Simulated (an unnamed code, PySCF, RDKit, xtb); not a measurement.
**Isomers of HfCNCl3O, a sample narrowed down**

Which of a sample of isomers of HfCNCl3O is the most stable in the gas at 298.15 K, and what are its properties? The sample is small against all isomers, and the most stable one of this formula need not be in it. One structure proposed beforehand is put among the starts (marked given), to see whether the search confirms or beats it.

Plan: many cheap relaxations first (GFN2-xTB), then density-functional screening, relaxation at PBE0-D4/def2-SVP, vibrations (at GFN2-xTB) and a final energy. The numbers are computed, not measured.

## (1) Candidates

Isomers were drawn by moving bonds and hydrogen atoms under normal valences; this is a sample, not all of them. O–O, O–halogen and N–halogen bonds and N–N–N chains are not drawn. That gives 1 candidate.

```csv
label,SMILES,spin
c275,O=C=[N][Hf]([Cl])([Cl])[Cl],singlet
```

Candidates are built by distance geometry, with a force field where one applies, in up to four conformers (letters a to d). 4 more come from a given structure, shaken or with two atoms exchanged.

## (2) First filter: tight binding

All 8 starts are relaxed the same way. One of them, c837 (given structure shaken), in full:

Input file start.xyz:

```xyz
7
c837
C      1.023147    -1.955074     0.845162
Cl    -1.780711     0.177862    -1.583728
Cl    -0.239157     2.471992     0.633339
Cl     1.449539     0.891805    -2.329652
Hf     0.251399     0.296891    -1.020933
N      0.307561    -1.350372     1.037071
O      1.050478    -2.252853     2.335313
```

Launch:

```bash
$ xtb start.xyz --gfn 2 --opt --uhf 2
```

Log (excerpt; [...] marks lines left out):

```text
* xtb version 6.7.1
[...]
          :  # basis functions                  52          :
[...]
          :  # electrons                        40          :
[...]
          :  Hamiltonian                  GFN2-xTB          :
[...]
          :  net charge                          0          :
          :  unpaired electrons                  2          :
[...]
   *** convergence criteria satisfied after 34 iterations ***
[...]
   *** GEOMETRY OPTIMIZATION CONVERGED AFTER 49 ITERATIONS ***
[...]
   *** convergence criteria satisfied after 3 iterations ***
[...]
         ::                     SUMMARY                     ::
         :::::::::::::::::::::::::::::::::::::::::::::::::::::
         :: total energy             -24.360310899506 Eh    ::
         :: gradient norm              0.000770361560 Eh/a0 ::
         :: HOMO-LUMO gap              0.384268360572 eV    ::
         ::.................................................::
         :: SCC energy               -24.509391201601 Eh    ::
         :: -> isotropic ES            0.039537874954 Eh    ::
         :: -> anisotropic ES          0.004576083654 Eh    ::
         :: -> anisotropic XC          0.002983926004 Eh    ::
         :: -> dispersion             -0.006491250167 Eh    ::
         :: repulsion energy           0.149080302094 Eh    ::
         :: add. restraining           0.000000000000 Eh    ::
         :: total charge              -0.000000000004 e     ::
         :::::::::::::::::::::::::::::::::::::::::::::::::::::
[...]
        21        0.9993           -0.3499731              -9.5233 (HOMO)
        22        0.0005           -0.3358515              -9.1390 (LUMO)
[...]
     #   Z          covCN         q      C6AA      α(0)
     1   6 C        1.850     0.342    23.566     7.842
     2  17 Cl       0.748    -0.178   104.500    15.637
     3  17 Cl       0.860    -0.118   102.768    15.509
     4  17 Cl       0.842    -0.115   102.656    15.500
     5  72 Hf       3.020     0.656   153.029    26.630
     6   7 N        1.656    -0.327    29.077     7.957
     7   8 O        0.856    -0.262    19.112     5.861
[...]
     #   Z sym  total        # sym  WBO       # sym  WBO       # sym  WBO
 ---------------------------------------------------------------------------
     1   6 C    3.933 --     6 N    1.991     7 O    1.882
     2  17 Cl   1.276 --     5 Hf   0.882     3 Cl   0.161     4 Cl   0.149
     3  17 Cl   1.274 --     5 Hf   0.791     4 Cl   0.252     2 Cl   0.161
     4  17 Cl   1.245 --     5 Hf   0.772     3 Cl   0.252     2 Cl   0.149
     5  72 Hf   3.292 --     2 Cl   0.882     3 Cl   0.791     4 Cl   0.772
                             6 N    0.749
     6   7 N    3.291 --     1 C    1.991     5 Hf   0.749     7 O    0.344
     7   8 O    2.283 --     1 C    1.882     6 N    0.344
 ---------------------------------------------------------------------------
[...]
molecular dipole:
                 x           y           z       tot (Debye)
 q only:        0.123       0.661      -0.250
   full:        0.054       0.522      -0.218       1.444
molecular quadrupole (traceless):
[...]
          | TOTAL ENERGY              -24.360310899506 Eh   |
          | GRADIENT NORM               0.000770361560 Eh/α |
          | HOMO-LUMO GAP               0.384268360572 eV   |
           -------------------------------------------------
[...]
```

## (3) What the search left

8 of the 8 relaxations converged; 6 ended on a minimum already found. 2 distinct structures remain:

```csv
label,start,SMILES after,spin,energy (kcal/mol)
c105,altered,O=C=[N][Hf]([Cl])([Cl])[Cl],singlet,0.0
c837,altered,O=C=[N][Hf]([Cl])([Cl])[Cl],triplet,69.2
```

GFN2-xTB has no spin polarisation, so it can't rank spin states and is rough for open shells.

## (4) Screening with a density functional

A choice of the minima (the low ones first, few conformers of a pattern, up to a cap) and the lowest that fell apart get a single point at r2SCAN-D4/def2-SVP on the tight-binding geometry. The first, c105:

Input file input.yaml:

```yaml
crystal:
  periodic: [false, false, false]
  atoms:
    - symbol: C
      position_ang: [0.545331, -2.176792, 0.021800]
    - symbol: Cl
      position_ang: [-0.712293, 1.810726, 2.010447]
    - symbol: Cl
      position_ang: [-2.043577, 1.448220, -1.250909]
    - symbol: Cl
      position_ang: [1.367364, 2.295284, -0.815385]
    - symbol: Hf
      position_ang: [-0.236913, 0.937695, -0.008892]
    - symbol: "N"
      position_ang: [0.249806, -1.018814, 0.009929]
    - symbol: O
      position_ang: [0.830272, -3.296319, 0.033001]
basis:
  gaussian: {orbitals: def2-SVP}
hamiltonian: {xc: r2scan, dispersion: d4}
scf: {lower_state_search: "off"}
output: {orbitals: {seedname: orbitals}}
```

Launch:

```bash
$ dft run input.yaml --threads 2 --pin off --max-ram 6090MiB --events-out events.jsonl --progress --plain --runs-dir runs
```

Log (excerpt; [...] marks lines left out):

```text
Warning: RAYON_NUM_THREADS=2 ignored (pool sized by the plan → 2); use --threads N
Functional definition: r2SCAN
  name "r2SCAN"
[...]
1372 factors; their error is unknown
[...]
mean field -43437.76048342 eV, -1596.3082545942 hartree, gradient 5.4e-6 eV, S^2 0.000000; 0 other end points of the search recorded, 0 dependent functions left out
reference -43437.76050921 eV, -1596.3082555418 hartree; 42, 42 occupied and 86, 86 virtual orbitals, 1372 factors
Total energy: -43437.82490509 eV, -1596.3106220467 hartree
Checks for a lower state left out: stability, starts, cluster_reference, orbital_swaps, neighbouring_geometries, increment
```

It took 2.1 s on 2 threads of Intel Xeon 6975P-C (Granite Rapids), shared host; peak memory 0.19 GiB.

Relative energies in kcal/mol, each column from its lowest structure that stays in one piece:

```csv
label,SMILES,spin,GFN2-xTB,r2SCAN-D4/def2-SVP
c105,O=C=[N][Hf]([Cl])([Cl])[Cl],singlet,0.0,0.0
c837,O=C=[N][Hf]([Cl])([Cl])[Cl],triplet,69.2,107.3
```

## (5) Third filter: density-functional geometries

2 candidates are relaxed at PBE0-D4/def2-SVP (chosen among the lowest in one piece, with other spins of them). The first, c105:

Input file input.yaml:

```yaml
crystal:
  periodic: [false, false, false]
  atoms:
    - {symbol: C, position_ang: [0.545331, -2.176792, 0.021800]}
    - {symbol: Cl, position_ang: [-0.712293, 1.810726, 2.010447]}
    - {symbol: Cl, position_ang: [-2.043577, 1.448220, -1.250909]}
    - {symbol: Cl, position_ang: [1.367364, 2.295284, -0.815385]}
    - {symbol: Hf, position_ang: [-0.236913, 0.937695, -0.008892]}
    - {symbol: "N", position_ang: [0.249806, -1.018814, 0.009929]}
    - {symbol: O, position_ang: [0.830272, -3.296319, 0.033001]}
basis:
  gaussian:
    orbitals: def2-SVP
hamiltonian:
  xc: {name: PBE0}
  dispersion: d4
scf:
  lower_state_search: off
relax:
  f_tol: 0.006
```

Launch:

```bash
$ dft run input.yaml --threads 2 --pin off --max-ram 6090MiB --events-out events.jsonl --progress --plain --runs-dir runs
```

Log (excerpt; [...] marks lines left out):

```text
Warning: RAYON_NUM_THREADS=2 ignored (pool sized by the plan → 2); use --threads N
[...]
Functional definition: PBE0
  name "PBE0"
[...]
1319 factors; integrals over basis functions are off by at most 3.9e-4 eV
[...]
mean field -43423.89909599 eV, -1595.7988580018 hartree, gradient 3.2e-6 eV, S^2 0.000000; 0 other end points of the search recorded, 0 dependent functions left out
[...]
reference -43423.89915001 eV, -1595.7988599870 hartree; 42, 42 occupied and 86, 86 virtual orbitals, 1319 factors
relax step   1: F+E_penalty+E_count = -43424.12291881 eV  Δ(F+E_penalty+E_count) = +0.000e0 eV  max|allowed force component| = 1.580e0 eV/Å  Δτ_max = 0.0000 Å  (16 SCF iters, accepted)
[...]
relax step   4: F+E_penalty+E_count = -43424.41033777 eV  Δ(F+E_penalty+E_count) = -1.116e-3 eV  max|allowed force component| = 6.056e-2 eV/Å  Δτ_max = 0.0070 Å  (23 SCF iters, accepted)
[...]
relax step   5: F+E_penalty+E_count = -43424.41036395 eV  Δ(F+E_penalty+E_count) = -2.618e-5 eV  max|allowed force component| = 4.441e-3 eV/Å  Δτ_max = 0.0020 Å  (15 SCF iters, accepted)
Total energy: -43424.41041831 eV, -1595.8176487505 hartree
Atom 0 at     0.525375    -2.099553     0.021160 Å, force    -0.002082    -0.004262    -0.000920 eV/Å
Atom 1 at    -0.704843     1.697905     2.177268 Å, force    -0.000057    -0.000152     0.000409 eV/Å
Atom 2 at    -2.145520     1.304539    -1.350708 Å, force    -0.000288    -0.000336    -0.000251 eV/Å
Atom 3 at     1.543619     2.225651    -0.878948 Å, force     0.000495     0.000271    -0.000260 eV/Å
Atom 4 at    -0.256436     1.021307    -0.010448 Å, force    -0.000954     0.000142     0.000055 eV/Å
Atom 5 at     0.227434    -0.924449     0.009084 Å, force     0.002250     0.004441     0.000510 eV/Å
Atom 6 at     0.810360    -3.225400     0.032582 Å, force     0.000635    -0.000103     0.000457 eV/Å
Dipole moment:     0.003052    -0.013051     0.000009 e Å
Checks for a lower state left out: stability, starts, cluster_reference, orbital_swaps, neighbouring_geometries, increment
```

Wall time 12 s (2 threads of Intel Xeon 6975P-C (Granite Rapids), shared host); peak memory 0.3 GiB.

Energy change by step (eV): 0.0000, -0.2443, -0.2863, -0.2874, -0.2874.

After the run. Bond lengths: Cl2–Hf5 2.333 Å, Cl3–Hf5 2.333 Å, Cl4–Hf5 2.333 Å, C1–N6 1.212 Å, Hf5–N6 2.005 Å, C1–O7 1.161 Å. Angles: Cl2–Hf5–Cl3 110.3°, Cl2–Hf5–Cl4 110.3°, Cl2–Hf5–N6 108.6°, Cl3–Hf5–Cl4 110.4°, Cl3–Hf5–N6 108.6°, Cl4–Hf5–N6 108.6°, C1–N6–Hf5 179.7°, N6–C1–O7 180.0°.

## (6) After refinement

```csv
label,spin,r2SCAN-D4/def2-SVP (kcal/mol),"PBE0-D4/def2-SVP, relaxed (kcal/mol)",time
c105,singlet,0.0,0.0,12 s
c837,triplet,107.3,97.2,2.4 min
```

c105: Bond lengths: Cl2–Hf5 2.333 Å, Cl3–Hf5 2.333 Å, Cl4–Hf5 2.333 Å, C1–N6 1.212 Å, Hf5–N6 2.005 Å, C1–O7 1.161 Å. Angles: Cl2–Hf5–Cl3 110.3°, Cl2–Hf5–Cl4 110.3°, Cl2–Hf5–N6 108.6°, Cl3–Hf5–Cl4 110.4°, Cl3–Hf5–N6 108.6°, Cl4–Hf5–N6 108.6°, C1–N6–Hf5 179.7°, N6–C1–O7 180.0°.

c837: Bond lengths: Cl2–Hf5 2.339 Å, Cl3–Hf5 2.545 Å, Cl4–Hf5 2.545 Å, C1–N6 1.212 Å, Hf5–N6 2.019 Å, C1–O7 1.163 Å. Angles: Cl2–Hf5–Cl3 119.1°, Cl2–Hf5–Cl4 118.9°, Cl2–Hf5–N6 114.5°, Cl3–Hf5–Cl4 61.4°, Cl3–Hf5–N6 116.3°, Cl4–Hf5–N6 116.5°, C1–N6–Hf5 178.9°, N6–C1–O7 179.8°.

## (7) Harmonic analysis of the finalists

The lowest few in one piece go on as finalists. In this search the thermal terms come from GFN2-xTB at its own nearest minimum. The first, c105:

Input file start.xyz:

```xyz
7
c105
C      0.525375    -2.099553     0.021160
Cl    -0.704843     1.697905     2.177268
Cl    -2.145520     1.304539    -1.350708
Cl     1.543619     2.225651    -0.878948
Hf    -0.256436     1.021307    -0.010448
N      0.227434    -0.924449     0.009084
O      0.810360    -3.225400     0.032582
```

Launch:

```bash
$ xtb start.xyz --gfn 2 --ohess tight
```

Log (excerpt; [...] marks lines left out):

```text
* xtb version 6.7.1
[...]
          :  # basis functions                  52          :
[...]
          :  # electrons                        40          :
[...]
          :  Hamiltonian                  GFN2-xTB          :
[...]
          :  net charge                          0          :
          :  unpaired electrons                  0          :
[...]
   *** convergence criteria satisfied after 23 iterations ***
[...]
   *** GEOMETRY OPTIMIZATION CONVERGED AFTER 9 ITERATIONS ***
[...]
   *** convergence criteria satisfied after 3 iterations ***
[...]
         ::                     SUMMARY                     ::
         :::::::::::::::::::::::::::::::::::::::::::::::::::::
         :: total energy             -24.470581481892 Eh    ::
         :: gradient norm              0.000078547697 Eh/a0 ::
         :: HOMO-LUMO gap              3.156826255557 eV    ::
         ::.................................................::
         :: SCC energy               -24.624538880992 Eh    ::
         :: -> isotropic ES            0.032413888522 Eh    ::
         :: -> anisotropic ES          0.004143002273 Eh    ::
         :: -> anisotropic XC          0.002241604170 Eh    ::
         :: -> dispersion             -0.006573238126 Eh    ::
         :: repulsion energy           0.153957399100 Eh    ::
         :: add. restraining           0.000000000000 Eh    ::
         :: total charge              -0.000000000000 e     ::
         :::::::::::::::::::::::::::::::::::::::::::::::::::::
[...]
        20        2.0000           -0.4622903             -12.5796 (HOMO)
        21                         -0.3462787              -9.4227 (LUMO)
[...]
     #   Z          covCN         q      C6AA      α(0)
     1   6 C        1.826     0.347    23.501     7.832
     2  17 Cl       0.731    -0.268   107.398    15.851
     3  17 Cl       0.731    -0.268   107.397    15.851
     4  17 Cl       0.731    -0.268   107.398    15.851
     5  72 Hf       2.999     1.068   133.931    24.913
     6   7 N        1.656    -0.357    29.875     8.066
     7   8 O        0.856    -0.254    18.980     5.841
[...]
          | TOTAL ENERGY              -24.470581481905 Eh   |
          | TOTAL ENTHALPY            -24.443976568236 Eh   |
          | TOTAL FREE ENERGY         -24.494411940235 Eh   |
          | GRADIENT NORM               0.000078168373 Eh/α |
[...]
```

## (8) Zero-point energy and free-energy terms

As xtb prints them, at 298.15 K, with its own treatment of low modes:

```csv
label,SMILES,spin,lowest mode (cm⁻¹),zero-point (kcal/mol),G − E (kcal/mol)
c105,O=C=[N][Hf]([Cl])([Cl])[Cl],singlet,21,9.5,-15.0
c837,O=C=[N][Hf]([Cl])([Cl])[Cl],triplet,10,9.3,-16.2
```

## (9) Last filter: a higher level

Each finalist gets a single point at CCSD(T)/def2-SVP + MP2/def2-TZVPP - MP2/def2-SVP.

c105, CCSD(T)/def2-SVP:

Input file input.yaml:

```yaml
crystal:
  periodic: [false, false, false]
  atoms:
    - symbol: C
      position_ang: [0.525375, -2.099553, 0.021160]
    - symbol: Cl
      position_ang: [-0.704843, 1.697905, 2.177268]
    - symbol: Cl
      position_ang: [-2.145520, 1.304539, -1.350708]
    - symbol: Cl
      position_ang: [1.543619, 2.225651, -0.878948]
    - symbol: Hf
      position_ang: [-0.256436, 1.021307, -0.010448]
    - symbol: N
      position_ang: [0.227434, -0.924449, 0.009084]
    - symbol: O
      position_ang: [0.810360, -3.225400, 0.032582]
basis:
  gaussian: {orbitals: def2-SVP}
correlation: {method: ccsd_t, frozen_orbitals: {Hf: 0, C: 1, "N": 1, O: 1, Cl: 5}}
```

Launch:

```bash
$ dft run input.yaml --threads 2 --pin off --max-ram 6090MiB --events-out events.jsonl --progress --plain --runs-dir runs
```

Log (excerpt; [...] marks lines left out):

```text
Warning: RAYON_NUM_THREADS=2 ignored (pool sized by the plan → 2); use --threads N
Functional definition: HF
  name "HF"
[...]
1212 factors; integrals over basis functions are off by at most 1.2e-3 eV
[...]
mean field -43345.74302477 eV, -1592.9266753602 hartree, gradient 2.4e-6 eV, S^2 0.000000; 0 other end points of the search recorded, 0 dependent functions left out
18 core orbitals not correlated: weight in the atoms' cores, before any rotation towards them, 1.000 or more for the frozen orbitals, at most 0.000 for the correlated occupied ones
reference -43345.74302477 eV, -1592.9266753602 hartree; 24, 24 occupied and 86, 86 virtual orbitals, 1212 factors
second order -28.91039156 eV of doubles, -0.00000000 eV of singles
cycle   1  -28.60173566 eV  change    3.1e-1 eV  update   1.7e-1
[...]
cycle   9  -29.57950531 eV  change   -4.8e-5 eV  update   3.9e-5
perturbative correction -1.07008163 eV, -0.0393247744 hartree
Total energy: -43376.39261170 eV, -1594.0530269051 hartree
```

It took 17 s on 2 threads of Intel Xeon 6975P-C (Granite Rapids), shared host; peak memory 0.83 GiB.

## (10) c105 at MP2/def2-TZVPP

Input file input.yaml:

```yaml
crystal:
  periodic: [false, false, false]
  atoms:
    - {symbol: C, position_ang: [0.525375, -2.099553, 0.021160]}
    - {symbol: Cl, position_ang: [-0.704843, 1.697905, 2.177268]}
    - {symbol: Cl, position_ang: [-2.145520, 1.304539, -1.350708]}
    - {symbol: Cl, position_ang: [1.543619, 2.225651, -0.878948]}
    - {symbol: Hf, position_ang: [-0.256436, 1.021307, -0.010448]}
    - {symbol: "N", position_ang: [0.227434, -0.924449, 0.009084]}
    - {symbol: O, position_ang: [0.810360, -3.225400, 0.032582]}
basis:
  gaussian: {orbitals: def2-TZVPP}
magnetization: {spin_polarized: false, initial_magnetization: 0}
correlation: {method: mp2, frozen_orbitals: {Hf: 0, C: 1, "N": 1, O: 1, Cl: 5}}
```

Launch:

```bash
$ dft run input.yaml --threads 2 --pin off --max-ram 6090MiB --events-out events.jsonl --progress --plain --runs-dir runs
```

Log:

```text
Warning: RAYON_NUM_THREADS=2 ignored (pool sized by the plan → 2); use --threads N
[... 2 set-up lines as earlier in the session ...]
  exchange = exact_x
  correlation = 0
1720 factors; integrals over basis functions are off by at most 1.1e-3 eV
mean field evaluation 1: about -43359.3770 eV, gradient 4.6e1 eV
mean field evaluation 2: about -43359.6832 eV, gradient 4.7e1 eV
mean field evaluation 4: about -43364.4302 eV, gradient 3.7e0 eV
mean field evaluation 8: about -43364.4942 eV, gradient 4.9e-1 eV
mean field evaluation 16: about -43364.4952 eV, gradient 1.5e-6 eV
mean field -43364.49520912 eV, -1593.6158054247 hartree, gradient 1.5e-6 eV, S^2 0.000000; 0 other end points of the search recorded, 0 dependent functions left out
18 core orbitals not correlated: weight in the atoms' cores, before any rotation towards them, 1.000 or more for the frozen orbitals, at most 0.000 for the correlated occupied ones
reference -43364.49520912 eV, -1593.6158054247 hartree; 24, 24 occupied and 233, 233 virtual orbitals, 1720 factors
second order -39.01815904 eV of doubles, -0.00000000 eV of singles
Total energy: -43403.51336817 eV, -1595.0496963221 hartree
```

Run time: 6.3 s. Hardware: 2 threads of Intel Xeon 6975P-C (Granite Rapids), shared host; peak memory 0.79 GiB.

## (11) c837 at CCSD(T)/def2-SVP

Input file input.yaml:

```yaml
crystal:
  periodic: [false, false, false]
  atoms:
    - {symbol: C, position_ang: [0.707472, -2.173690, 1.225166]}
    - {symbol: Cl, position_ang: [-2.154199, 0.090028, -1.736757]}
    - {symbol: Cl, position_ang: [0.479212, 2.664007, 0.308245]}
    - {symbol: Cl, position_ang: [1.756970, 1.644822, -1.713833]}
    - {symbol: Hf, position_ang: [-0.133053, 0.362598, -0.590524]}
    - {symbol: N, position_ang: [0.403591, -1.215027, 0.549406]}
    - {symbol: O, position_ang: [1.002263, -3.092486, 1.874870]}
basis:
  gaussian: {orbitals: def2-SVP}
magnetization: {spin_polarized: true, initial_magnetization: 2}
correlation: {method: ccsd_t, frozen_orbitals: {Hf: 0, C: 1, "N": 1, O: 1, Cl: 5}}
scf: {omitted_lower_state_checks: [cluster_reference]}
```

Launch:

```bash
$ dft run input.yaml --threads 2 --pin off --max-ram 6090MiB --events-out events.jsonl --progress --plain --runs-dir runs
```

Log (excerpt; [...] marks lines left out):

```text
Warning: RAYON_NUM_THREADS=2 ignored (pool sized by the plan → 2); use --threads N
[... 2 set-up lines as earlier in the session ...]
[...]
1216 factors; integrals over basis functions are off by at most 6.9e-4 eV
[...]
mean field -43341.69061920 eV, -1592.7777522025 hartree, gradient 2.4e-6 eV, S^2 2.017437; 9 other end points of the search recorded, 0 dependent functions left out
18 core orbitals not correlated: weight in the atoms' cores, before any rotation towards them, 1.000 or more for the frozen orbitals, at most 0.000 for the correlated occupied ones
reference -43341.69061920 eV, -1592.7777522025 hartree; 25, 23 occupied and 85, 87 virtual orbitals, 1216 factors
second order -28.21140754 eV of doubles, -0.00000000 eV of singles
cycle   1  -28.17718966 eV  change    3.4e-2 eV  update   1.6e-1
[...]
cycle  14  -29.15192647 eV  change   -2.3e-5 eV  update   1.5e-5
perturbative correction -1.01883329 eV, -0.0374414327 hartree
Total energy: -43371.86137895 eV, -1593.8865071729 hartree
Checks for a lower state left out: cluster_reference
```

Run time: 2 min. Hardware: 2 threads of Intel Xeon 6975P-C (Granite Rapids), shared host; peak memory 2.1 GiB.

[end of part 1 of 2]
